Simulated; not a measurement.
# Ti2TeAs2: from a guess to a relaxed structure, part 2 of 4

Where does this trial cell of Ti2TeAs2 go when cell and atoms are let free?

DFT PBE, scalar-relativistic, plane waves, PAW. The steps go on from the part before.

### Step 3. Rough relaxation on the coarse mesh

File input.yaml:

```yaml
crystal:
  lattice:
    - [4.2506594, 0.0, 0.0]
    - [-2.1253297, 3.68117903, 0.0]
    - [0.0, 0.0, 6.84831288]
  atoms:
    - { symbol: Ti, position: [0.33333333, 0.66666667, 0.5] }
    - { symbol: Ti, position: [0.66666667, 0.33333333, 0.5] }
    - { symbol: Te, position: [0.0, 0.0, 0.0] }
    - { symbol: As, position: [0.33333333, 0.66666667, 0.0] }
    - { symbol: As, position: [0.66666667, 0.33333333, 0.0] }
basis:
  ecutwfc: 420
kpoints:
  mp_grid: { grid: [6, 6, 4] }
hamiltonian:
  xc: pbe
scf:
  occupations: { method: gaussian, width: 0.1 }
  lower_state_search: "off"
output:
  forces: true
  stress: true
  eigenvalues: true
relax:
  adjacent_minimum: "off"
  f_tol: 0.04
  max_steps: 70
  cell: { stress_tol: 0.4 }
```

Run with:

```console
> dft run input.yaml --threads 1 --pin off --max-ram 2560MiB --backend cpu --events-out ev --progress --plain --runs-dir out
```

What it wrote:

```text
Warning: RAYON_NUM_THREADS=1 ignored (pool sized by the plan → 1); use --threads N
Engine: dft, aarch64-unknown-linux-gnu
Pseudopotentials: kind: paw
Pseudopotential: Ti, paw, valence charge 12, recommended cutoff 420 eV (normal), Ti.paw
Pseudopotential: Te, paw, valence charge 16, recommended cutoff 420 eV (normal), Te.paw
Pseudopotential: As, paw, valence charge 15, recommended cutoff 420 eV (normal), As.paw
Functional definition: PBE
  parameter kappa = 0.804
  parameter beta = 0.06672455060314922
  exchange = pbe_x(kappa = kappa, mu = beta*pi^2/3)
  correlation = pbe_c(beta = beta)
Crystal: 5 atoms, lattice volume = 107.159 Å³
Basis set: ecut = 420 eV, 2069 PW (Γ), exchange–correlation on 60×60×96 points (8 copies of the dense FFT grid, shifted against one another)
Bands: 42, of which v1, the nominal top of the filled ones, is band 35 counted from 1 (34 counted from 0)
Symmetry: 24 space group operations
Space group: P6/mmm (ITA 191), of the structure as read, at distance tolerance 4.7e-5 Å
k-points: 21 of 144
Non-local potential: Ti, projectors of the file, l = 0: 3, l = 1: 2, l = 2: 3, l = 3: 1
Non-local potential: Te, projectors of the file, l = 0: 2, l = 1: 2, l = 2: 2, l = 3: 2
Non-local potential: As, projectors of the file, l = 0: 2, l = 1: 2, l = 2: 3, l = 3: 1
PAW form: soft (Blöchl's): semilocal exchange-correlation on the pseudo side does not see the compensation charge
PAW one-centre angular grid: Ti, 590 points (default); XC on 64 Gauss nodes
PAW one-centre angular grid: Te, 590 points (default); XC on 64 Gauss nodes
PAW one-centre angular grid: As, 590 points (default); XC on 64 Gauss nodes
Initial density: superposition of atomic densities (neutral atoms: chi_scale 0, normalization atom), corrected by the library's trained network
Initial wavefunctions: pseudopotential atomic-orbital guess
Functional: x = pbe(κ = 0.804, μ = 0.2195149727645171), c = pbe(β = 0.06672455060314922)
SCF iter   1: F=—  HF=-21679.880866 eV  |F-HF|=—  |Δ(HF+E_count)|=         —  Δρ=2.40e-2  dr2=2.82e0  ethr=1.77e-3  ⟨swp⟩=6.3  Hψ=3702  notcnv=0
preconditioner: auto → Kerker (q_TF=auto, 2.541 Å⁻¹)  [metal: Δε(μ)=0.009 eV  Ē_g=6.290 eV  σ=0.100 eV  W_gap=0.05  n_scr=34 (ndim 8)  ℏωp=17.3 eV  f_vac=0.000  D(μ)=10.88/eV (n_scr^D=134)]
SCF iter   2: F=—  HF=-21679.766826 eV  |F-HF|=—  |Δ(HF+E_count)|=   1.14e-1  Δρ=9.56e-3  dr2=4.96e-1  ethr=1.77e-3  ⟨swp⟩=1.3  Hψ=1068  notcnv=0
SCF iter   3: F=—  HF=-21679.741746 eV  |F-HF|=—  |Δ(HF+E_count)|=   2.51e-2  Δρ=2.33e-3  dr2=3.16e-2  ethr=7.09e-4  ⟨swp⟩=1.1  Hψ=871  notcnv=0  defer=7
SCF iter   4: F=—  HF=-21679.740383 eV  |F-HF|=—  |Δ(HF+E_count)|=   1.36e-3  Δρ=8.99e-4  dr2=1.71e-3  ethr=4.52e-5  ⟨swp⟩=1.2  Hψ=871  notcnv=0  defer=7
SCF iter   5: F=—  HF=-21679.740309 eV  |F-HF|=—  |Δ(HF+E_count)|=   7.40e-5  Δρ=2.61e-4  dr2=2.00e-4  ethr=2.45e-6  ⟨swp⟩=2.1  Hψ=1376  notcnv=0  defer=7
SCF iter   6: F=—  HF=-21679.740248 eV  |F-HF|=—  |Δ(HF+E_count)|=   6.12e-5  Δρ=1.13e-4  dr2=1.96e-5  ethr=2.85e-7  ⟨swp⟩=2.0  Hψ=1439  notcnv=0  defer=7
SCF iter   7: F=—  HF=-21679.740212 eV  |F-HF|=—  |Δ(HF+E_count)|=   3.57e-5  Δρ=4.46e-5  dr2=4.52e-6  ethr=2.80e-8  ⟨swp⟩=2.0  Hψ=1456  notcnv=0  defer=9
SCF iter   8: F=—  HF=-21679.740212 eV  |F-HF|=—  |Δ(HF+E_count)|=   1.23e-7  Δρ=1.65e-5  dr2=5.37e-7  ethr=6.46e-9  ⟨swp⟩=2.0  Hψ=1042  notcnv=0  defer=9
SCF iter   9: F=-21679.740212 eV  HF=-21679.740212 eV  |F-HF|=1.49e-8  |Δ(HF+E_count)|=   1.10e-8  Δρ=5.40e-6  dr2=5.58e-8  ethr=1.43e-10  ⟨swp⟩=8.5  Hψ=3671  notcnv=0
SCF 1 converged in 9 iterations: F = -21679.740212 eV  dr2 = 5.58e-8
relax step   1: F+E_penalty+E_count = -21679.74021214 eV  Δ(F+E_penalty+E_count) = +0.000e0 eV  max|allowed force component| = 6.222e-16 eV/Å  Δτ_max = 0.0000 Å  P = +32.679 GPa  Ω = 107.159 Å³  (9 SCF iters, dr2 threshold 1.00e-7 eV, accepted)
Crystal: 5 atoms, lattice volume = 115.902 Å³
Basis set: ecut = 420 eV, 2261 PW (Γ), exchange–correlation on 60×60×96 points (8 copies of the dense FFT grid, shifted against one another)
Initial density: handed on by an earlier stage of this run
Initial wavefunctions: those handed on with the density
SCF iter   1: F=—  HF=-21683.113318 eV  |F-HF|=—  |Δ(HF+E_count)|=         —  Δρ=3.25e-2  dr2=5.68e0  ethr=3.10e-3  ⟨swp⟩=10.0  Hψ=4115  notcnv=0
preconditioner: auto → Kerker (q_TF=auto, 2.508 Å⁻¹)  [metal: Δε(μ)=0.027 eV  Ē_g=6.172 eV  σ=0.100 eV  W_gap=0.15  n_scr=34 (ndim 8)  ℏωp=16.8 eV  f_vac=0.000  D(μ)=12.49/eV (n_scr^D=182)]
SCF iter   2: F=—  HF=-21682.870461 eV  |F-HF|=—  |Δ(HF+E_count)|=   2.43e-1  Δρ=1.88e-2  dr2=2.12e0  ethr=3.10e-3  ⟨swp⟩=2.0  Hψ=1101  notcnv=0  defer=5
SCF iter   3: F=—  HF=-21682.718641 eV  |F-HF|=—  |Δ(HF+E_count)|=   1.52e-1  Δρ=4.15e-3  dr2=9.65e-2  ethr=3.02e-3  ⟨swp⟩=2.0  Hψ=1063  notcnv=0  defer=6
SCF iter   4: F=—  HF=-21682.715201 eV  |F-HF|=—  |Δ(HF+E_count)|=   3.44e-3  Δρ=2.73e-3  dr2=2.10e-2  ethr=1.38e-4  ⟨swp⟩=1.3  Hψ=1054  notcnv=0  defer=11
SCF iter   5: F=—  HF=-21682.714766 eV  |F-HF|=—  |Δ(HF+E_count)|=   4.35e-4  Δρ=1.02e-3  dr2=7.83e-3  ethr=3.01e-5  ⟨swp⟩=1.6  Hψ=892  notcnv=0  defer=11
SCF iter   6: F=—  HF=-21682.714434 eV  |F-HF|=—  |Δ(HF+E_count)|=   3.32e-4  Δρ=3.56e-4  dr2=6.67e-4  ethr=1.12e-5  ⟨swp⟩=1.0  Hψ=866  notcnv=0  defer=11
SCF iter   7: F=—  HF=-21682.714370 eV  |F-HF|=—  |Δ(HF+E_count)|=   6.39e-5  Δρ=2.26e-4  dr2=1.44e-4  ethr=9.53e-7  ⟨swp⟩=2.0  Hψ=1176  notcnv=0  defer=11
SCF iter   8: F=—  HF=-21682.714324 eV  |F-HF|=—  |Δ(HF+E_count)|=   4.64e-5  Δρ=1.97e-4  dr2=1.67e-4  ethr=2.06e-7  ⟨swp⟩=1.0  Hψ=869  notcnv=0  defer=11
SCF iter   9: F=—  HF=-21682.714320 eV  |F-HF|=—  |Δ(HF+E_count)|=   4.01e-6  Δρ=1.11e-4  dr2=5.52e-5  ethr=2.06e-7  ⟨swp⟩=1.0  Hψ=866  notcnv=0  defer=11
SCF iter  10: F=—  HF=-21682.714317 eV  |F-HF|=—  |Δ(HF+E_count)|=   2.51e-6  Δρ=1.54e-5  dr2=5.21e-7  ethr=7.88e-8  ⟨swp⟩=1.0  Hψ=866  notcnv=0  defer=11
SCF iter  11: F=-21682.714317 eV  HF=-21682.714317 eV  |F-HF|=5.30e-9  |Δ(HF+E_count)|=   6.00e-8  Δρ=2.89e-6  dr2=1.92e-8  ethr=7.14e-10  ⟨swp⟩=8.9  Hψ=3557  notcnv=0
the search or the solves at the SCF's close seem to have found levels that the self-consistency loop had missed (the run counts 1). By its estimate they hold under 1e-12 electrons; where the run keeps them, the occupations were computed again with them
SCF 2 converged in 11 iterations: F = -21682.714317 eV  dr2 = 1.92e-8
relax step   2: F+E_penalty+E_count = -21682.71431695 eV  Δ(F+E_penalty+E_count) = -2.974e0 eV  max|allowed force component| = 2.877e-16 eV/Å  Δτ_max = 0.0000 Å  P = +16.446 GPa  Ω = 115.902 Å³  energy of the carried Pulay correction = -1.608e-3 eV  (11 SCF iters, dr2 threshold 5.00e-7 eV, accepted)
Crystal: 5 atoms, lattice volume = 119.143 Å³
Basis set: ecut = 420 eV, 2331 PW (Γ), exchange–correlation on 60×60×96 points (8 copies of the dense FFT grid, shifted against one another)
iter 1 solved again at ethr=1.54e-3 eV; its pass at ethr=3.10e-3 eV (dr2=1.08e0 eV) is discarded
SCF iter   1: F=—  HF=-21684.826681 eV  |F-HF|=—  |Δ(HF+E_count)|=         —  Δρ=1.55e-2  dr2=1.08e0  ethr=1.54e-3  ⟨swp⟩=1.0  Hψ=5632  notcnv=0
preconditioner: auto → Kerker (q_TF=auto, 2.497 Å⁻¹)  [metal: Δε(μ)=0.002 eV  Ē_g=5.906 eV  σ=0.100 eV  W_gap=0.01  n_scr=22 (ndim 8)  ℏωp=16.7 eV  f_vac=0.000  D(μ)=10.99/eV (n_scr^D=122)]
SCF iter   2: F=—  HF=-21684.776087 eV  |F-HF|=—  |Δ(HF+E_count)|=   5.06e-2  Δρ=8.19e-3  dr2=3.28e-1  ethr=1.54e-3  ⟨swp⟩=1.2  Hψ=889  notcnv=0
SCF iter   3: F=—  HF=-21684.751485 eV  |F-HF|=—  |Δ(HF+E_count)|=   2.46e-2  Δρ=2.48e-3  dr2=3.78e-2  ethr=4.69e-4  ⟨swp⟩=2.0  Hψ=956  notcnv=0
SCF iter   4: F=—  HF=-21684.748782 eV  |F-HF|=—  |Δ(HF+E_count)|=   2.70e-3  Δρ=7.21e-4  dr2=2.81e-3  ethr=5.40e-5  ⟨swp⟩=1.5  Hψ=1115  notcnv=0  defer=1
SCF iter   5: F=—  HF=-21684.748464 eV  |F-HF|=—  |Δ(HF+E_count)|=   3.17e-4  Δρ=4.55e-4  dr2=3.95e-4  ethr=4.01e-6  ⟨swp⟩=2.0  Hψ=1411  notcnv=0  defer=1
SCF iter   6: F=—  HF=-21684.748266 eV  |F-HF|=—  |Δ(HF+E_count)|=   1.98e-4  Δρ=1.74e-4  dr2=9.49e-5  ethr=5.64e-7  ⟨swp⟩=2.0  Hψ=1499  notcnv=0  defer=1
SCF iter   7: F=—  HF=-21684.748256 eV  |F-HF|=—  |Δ(HF+E_count)|=   1.08e-5  Δρ=5.97e-5  dr2=1.64e-5  ethr=1.36e-7  ⟨swp⟩=2.0  Hψ=1500  notcnv=0  defer=1
SCF iter   8: F=—  HF=-21684.748254 eV  |F-HF|=—  |Δ(HF+E_count)|=   1.30e-6  Δρ=1.69e-5  dr2=5.60e-7  ethr=2.35e-8  ⟨swp⟩=2.0  Hψ=1197  notcnv=0  defer=1
SCF iter   9: F=-21684.748254 eV  HF=-21684.748254 eV  |F-HF|=2.39e-9  |Δ(HF+E_count)|=   5.28e-8  Δρ=4.85e-6  dr2=3.48e-8  ethr=7.14e-10  ⟨swp⟩=8.8  Hψ=4318  notcnv=0
the search or the solves at the SCF's close seem to have found levels that the self-consistency loop had missed (the run counts 2). By its estimate they hold under 1e-12 electrons; where the run keeps them, the occupations were computed again with them
SCF 3 converged in 9 iterations: F = -21684.748254 eV  dr2 = 3.48e-8
relax step   3: F+E_penalty+E_count = -21684.74825428 eV  Δ(F+E_penalty+E_count) = -2.034e0 eV  max|allowed force component| = 2.109e-16 eV/Å  Δτ_max = 0.0000 Å  P = +8.021 GPa  Ω = 119.143 Å³  energy of the carried Pulay correction = -2.265e-3 eV  (9 SCF iters, dr2 threshold 5.00e-7 eV, accepted)
[... from here on, the SCF cycles and remarks between the steps are left out ...]
relax step   4: F+E_penalty+E_count = -21686.11277138 eV  Δ(F+E_penalty+E_count) = -1.365e0 eV  max|allowed force component| = 1.813e-16 eV/Å  Δτ_max = 0.0000 Å  P = +4.241 GPa  Ω = 119.084 Å³  energy of the carried Pulay correction = -2.359e-3 eV  (8 SCF iters, dr2 threshold 5.00e-7 eV, accepted)
relax step   5: F+E_penalty+E_count = -21687.27433343 eV  Δ(F+E_penalty+E_count) = -1.162e0 eV  max|allowed force component| = 1.480e-16 eV/Å  Δτ_max = 0.0000 Å  P = +2.423 GPa  Ω = 117.274 Å³  energy of the carried Pulay correction = -2.155e-3 eV  (8 SCF iters, dr2 threshold 5.00e-7 eV, accepted)
relax step   6: F+E_penalty+E_count = -21688.20165347 eV  Δ(F+E_penalty+E_count) = -9.273e-1 eV  max|allowed force component| = 3.109e-16 eV/Å  Δτ_max = 0.0000 Å  P = +1.560 GPa  Ω = 114.606 Å³  energy of the carried Pulay correction = -1.799e-3 eV  (8 SCF iters, dr2 threshold 5.00e-7 eV, accepted)
relax step   7: F+E_penalty+E_count = -21688.58961612 eV  Δ(F+E_penalty+E_count) = -3.880e-1 eV  max|allowed force component| = 1.850e-16 eV/Å  Δτ_max = 0.0000 Å  P = -3.725 GPa  Ω = 119.616 Å³  energy of the carried Pulay correction = -2.739e-3 eV  (8 SCF iters, dr2 threshold 5.00e-7 eV, accepted)
relax step   8: F+E_penalty+E_count = -21688.64145732 eV  Δ(F+E_penalty+E_count) = -5.184e-2 eV  max|allowed force component| = 2.183e-16 eV/Å  Δτ_max = 0.0000 Å  P = +1.255 GPa  Ω = 113.091 Å³  energy of the carried Pulay correction = -1.659e-3 eV  (8 SCF iters, dr2 threshold 5.00e-7 eV, accepted)
relax step   9: F+E_penalty+E_count = -21688.65606842 eV  Δ(F+E_penalty+E_count) = -1.461e-2 eV  max|allowed force component| = 3.701e-17 eV/Å  Δτ_max = 0.0000 Å  P = +0.083 GPa  Ω = 114.504 Å³  energy of the carried Pulay correction = -1.889e-3 eV  (8 SCF iters, dr2 threshold 5.00e-7 eV, accepted)
relax step  10: F+E_penalty+E_count = -21688.83780721 eV  Δ(F+E_penalty+E_count) = -1.817e-1 eV  max|allowed force component| = 7.401e-17 eV/Å  Δτ_max = 0.0000 Å  P = +2.544 GPa  Ω = 114.504 Å³  stress off target by 3.69e0 GPa  SCF on the basis re-selected at this cell (its energy is not comparable with the rows above)  (8 SCF iters)
relax step  11: F+E_penalty+E_count = -21688.88502909 eV  Δ(F+E_penalty+E_count) = -4.722e-2 eV  max|allowed force component| = 2.220e-16 eV/Å  Δτ_max = 0.0000 Å  P = +0.883 GPa  Ω = 117.508 Å³  energy of the carried Pulay correction = -4.421e-4 eV  (7 SCF iters, dr2 threshold 5.00e-7 eV, accepted)
relax step  12: F+E_penalty+E_count = -21688.89220216 eV  Δ(F+E_penalty+E_count) = -7.173e-3 eV  max|allowed force component| = 1.480e-16 eV/Å  Δτ_max = 0.0000 Å  P = -0.079 GPa  Ω = 119.522 Å³  energy of the carried Pulay correction = -8.162e-4 eV  (7 SCF iters, dr2 threshold 5.00e-7 eV, accepted)
iter 1 solved again at ethr=1.53e-7 eV; its pass at ethr=3.10e-3 eV (dr2=1.07e-4 eV) is discarded
SCF iter   1: F=—  HF=-21688.892273 eV  |F-HF|=—  |Δ(HF+E_count)|=         —  Δρ=2.35e-4  dr2=1.58e-6  ethr=1.53e-7  ⟨swp⟩=3.5  Hψ=5334  notcnv=0
preconditioner: auto → Kerker (q_TF=auto, 2.496 Å⁻¹)  [metal: Δε(μ)=0.044 eV  Ē_g=5.627 eV  σ=0.100 eV  W_gap=0.24  n_scr=28 (ndim 8)  ℏωp=16.6 eV  f_vac=0.010  D(μ)=8.93/eV (n_scr^D=94)]
SCF iter   2: F=—  HF=-21688.892684 eV  |F-HF|=—  |Δ(HF+E_count)|=   4.11e-4  Δρ=1.19e-4  dr2=4.71e-7  ethr=2.25e-9  ⟨swp⟩=2.0  Hψ=1565  notcnv=0
SCF iter   3: F=—  HF=-21688.892826 eV  |F-HF|=—  |Δ(HF+E_count)|=   1.42e-4  Δρ=2.24e-5  dr2=3.68e-8  ethr=6.73e-10  ⟨swp⟩=2.5  Hψ=1299  notcnv=0
SCF iter   4: F=—  HF=-21688.892831 eV  |F-HF|=—  |Δ(HF+E_count)|=   5.03e-6  Δρ=2.03e-6  dr2=9.60e-9  ethr=5.26e-11  ⟨swp⟩=2.0  Hψ=1292  notcnv=0
iter 5 did not close the SCF: its close was put off for the readings that it lacked (scf_convergence_deferred on its scf_iter line)
SCF iter   5: F=-21688.892831 eV  HF=-21688.892831 eV  |F-HF|=9.75e-10  |Δ(HF+E_count)|=  3.82e-10  Δρ=9.18e-7  dr2=2.80e-9  ethr=1.37e-11  ⟨swp⟩=2.1  Hψ=1029  notcnv=0
SCF iter   6: F=-21688.892831 eV  HF=-21688.892831 eV  |F-HF|=5.09e-11  |Δ(HF+E_count)|=   1.56e-9  Δρ=3.62e-7  dr2=3.80e-10  ethr=4.00e-12  ⟨swp⟩=3.3  Hψ=3002  notcnv=0
SCF 13 converged in 6 iterations: F = -21688.892831 eV  dr2 = 3.80e-10
relax step  13: F+E_penalty+E_count = -21688.89283106 eV  Δ(F+E_penalty+E_count) = -6.289e-4 eV  max|allowed force component| = 2.220e-16 eV/Å  Δτ_max = 0.0000 Å  P = -0.091 GPa  Ω = 119.522 Å³  stress off target by 9.94e-2 GPa  SCF on the basis re-selected at this cell (its energy is not comparable with the rows above)  (6 SCF iters)
basis re-selected at this cell: Δ(F+E_penalty+E_count) = -6.289e-4 eV, ΔP = -0.012 GPa vs the last step (what re-selecting the basis moved, of the pressure what is left beyond the Pulay correction that the steps carried, after the strain that the cell walked since its last selection, with what the two solves' SCF thresholds leave and, on support functions, any second-order correction that the steps lacked; it is no measure of the basis error at this ecutwfc). This SCF's stress stands 9.94e-2 GPa from its target on what of the cell is left free (relax.cell.stress_tol is 4.00e-1 GPa) and its largest allowed force component is 2.22e-16 eV/Å (relax.f_tol is 4.00e-2 eV/Å): within both
SCF converged after 6 iterations
Free energy (F): -21688.892831 eV
Harris-Foulkes:  -21688.892831 eV  (|F-HF|=5.09e-11)
Internal energy: -21688.848200 eV  (E = F + TS)
E sigma→0 (E₀):  -21688.870515 eV
Entropy (-TS):   -0.044631 eV (-8.926 meV/atom)
Fermi energy:    10.206367 eV
--- Per-component energies (eV) ---
  E_band       = -1117.298232
  E_kinetic    = 927.343852
  E_local      = -6948.387030  (includes V_loc(G=0)·N_el)
  E_nonlocal   = -1632.567648
  E_hartree    = 3647.469235
  E_xc         = -475.255820
  E_vxc        = -503.120211  (∫ρ·V_xc dr)
  E_paw        = -10426.753010  (= ΣΔE_a)
  E_vpaw       = -255.506848  (= ΣTr[D̂ρ^β])
  E_aug_tail   = 0.000075  (compensation charges beyond the density's cutoff)
  E_ewald      = -6780.697854
  E_smearing   = -0.044631  (= −TS)
  E_closure    = 0.000000  (closes the sum)
  Σ components = -21688.892831   (vs F -21688.892831, Δ=0.00e0)
--- Forces (eV/Å), atoms counted from 1 ---
  atom   1  Ti    -0.00000000    -0.00000000     0.00000000
  atom   2  Ti     0.00000000     0.00000000    -0.00000000
  atom   3  Te    -0.00000000     0.00000000     0.00000000
  atom   4  As     0.00000000     0.00000000    -0.00000000
  atom   5  As     0.00000000    -0.00000000     0.00000000
  max |Σ_I F_I| component: 3.93e-17 eV/Å
--- Stress (GPa, compression-positive) ---
       -0.099439      -0.000000       0.000000
       -0.000000      -0.099439      -0.000000
        0.000000      -0.000000      -0.073534
  P = ⅓ Tr σ = -0.0908 GPa (-0.908 kbar)
--- Band table (eV; the first three rows and the last of 21) ---
  k-point 0: bands = ["-46.9140", "-46.8760", "-27.4334", "-27.4334", "-27.3185", "-27.3185", "-27.2856", "-25.7386", "-25.7386", "-25.7282", "-25.7282", "-25.5790", "-25.5790", "-25.5726", "-25.5726", "-25.5499", "-25.5368", "-23.2374", "-23.2306", "-23.2306", "-23.1983", "-23.0692", "-23.0692", "-3.5641", "0.6952", "0.8372", "5.8660", "5.8660", "5.9746", "6.3578", "6.3578", "8.2986", "9.8422", "10.0600", "10.0600", "10.0825", "10.8244", "10.8244", "11.0240", "11.0240", "11.2683", "11.2683"]
  k-point 1: bands = ["-46.9139", "-46.8759", "-27.4334", "-27.4334", "-27.3185", "-27.3185", "-27.2855", "-25.7386", "-25.7386", "-25.7282", "-25.7282", "-25.5794", "-25.5794", "-25.5729", "-25.5729", "-25.5593", "-25.5462", "-23.2300", "-23.2300", "-23.2275", "-23.1878", "-23.0687", "-23.0687", "-3.4687", "0.8788", "0.9253", "4.9731", "5.8893", "5.8893", "6.2302", "6.2302", "8.4123", "8.5113", "10.0411", "10.3030", "10.3030", "10.6292", "10.6292", "11.0765", "11.0765", "11.5891", "11.5891"]
  k-point 2: bands = ["-46.9138", "-46.8758", "-27.4334", "-27.4334", "-27.3185", "-27.3185", "-27.2855", "-25.7386", "-25.7386", "-25.7282", "-25.7282", "-25.5797", "-25.5797", "-25.5732", "-25.5732", "-25.5686", "-25.5555", "-23.2294", "-23.2294", "-23.2177", "-23.1775", "-23.0682", "-23.0682", "-3.3682", "1.0267", "1.0864", "4.2814", "5.9130", "5.9130", "6.1163", "6.1163", "7.4837", "8.1066", "10.4295", "10.4295", "10.4305", "10.4305", "10.5222", "11.6083", "11.6083", "11.6894", "11.6894"]
  k-point 20: bands = ["-46.8948", "-46.8948", "-27.4336", "-27.4336", "-27.3185", "-27.3185", "-27.2854", "-25.7458", "-25.7333", "-25.7333", "-25.7208", "-25.5804", "-25.5764", "-25.5764", "-25.5725", "-25.5617", "-25.5617", "-23.2477", "-23.1975", "-23.1975", "-23.1492", "-23.1492", "-23.0499", "-1.5802", "-1.0195", "-1.0195", "6.0703", "6.0703", "6.7133", "6.7133", "6.8632", "6.9702", "9.7635", "9.7635", "9.9999", "10.8795", "11.0508", "11.0508", "11.4350", "11.4535", "11.4535", "12.5333"]
--- Relaxed structure (11 steps of the walk, 11 accepted, 2 SCFs on fresh bases) ---
  F+E_penalty+E_count = -21688.89283106 eV   max|allowed force component| = 2.220e-16 eV/Å   (the final SCF, on the basis selected at the relaxed cell)
  cell:  # Å, volume = 119.5219 Å³
    - [5.22874283462661, 0.0, 0.0]
    - [-2.614371417313305, 4.528224124642501, 0.0]
    - [0.0, 0.0, 5.048035060222573]
  atoms:
    - { symbol: Ti, position: [0.33333333333333326, 0.6666666666666665, 0.5] }
    - { symbol: Ti, position: [0.6666666666666664, 0.33333333333333326, 0.5] }
    - { symbol: Te, position: [-2.92714631896531e-34, -1.761382453616082e-34, 0.0] }
    - { symbol: As, position: [0.33333333333333326, 0.6666666666666665, 0.0] }
    - { symbol: As, position: [0.6666666666666664, 0.33333333333333326, 0.0] }
```

Wall time 99 s (1 thread of Arm Neoverse V1, shared host); peak memory 0.45 GiB.

The steps of the relaxation:

| step | E - E(step 1) (eV/cell) | largest force component (eV/Å) | pressure (GPa) | volume (Å³) |
| --- | --- | --- | --- | --- |
| 1 | 0.0000 | 0.0000 | 32.68 | 107.16 |
| 2 | -2.9741 | 0.0000 | 16.45 | 115.90 |
| 3 | -5.0080 | 0.0000 | 8.02 | 119.14 |
| 4 | -6.3726 | 0.0000 | 4.24 | 119.08 |
| 5 | -7.5341 | 0.0000 | 2.42 | 117.27 |
| 6 | -8.4614 | 0.0000 | 1.56 | 114.61 |
| 7 | -8.8494 | 0.0000 | -3.72 | 119.62 |
| 8 | -8.9012 | 0.0000 | 1.26 | 113.09 |
| 9 | -8.9159 | 0.0000 | 0.08 | 114.50 |
| 10 | -9.0976 | 0.0000 | 2.54 | 114.50 |
| 11 | -9.1448 | 0.0000 | 0.88 | 117.51 |
| 12 | -9.1520 | 0.0000 | -0.08 | 119.52 |
| 13 | -9.1526 | 0.0000 | -0.09 | 119.52 |

Step 1 is the start. Steps 10, 13 each repeat the geometry before them on a plane-wave basis chosen anew, so the energy can jump there without any move.

|  | before | after | change |
| --- | --- | --- | --- |
| a (Å) | 4.251 | 5.229 | +23.0 % |
| b (Å) | 4.251 | 5.229 | +23.0 % |
| c (Å) | 6.848 | 5.048 | -26.3 % |
| volume (Å³/atom) | 21.43 | 23.90 | +11.5 % |
| shortest distance (Å) | 2.454 | 2.524 | +2.8 % |
| space group (0.01 Å) | P6/mmm | P6/mmm | same |

The run keeps the 24 symmetry operations of the start, so it could not have lowered the symmetry.

(Continued in part 3 of 4.)
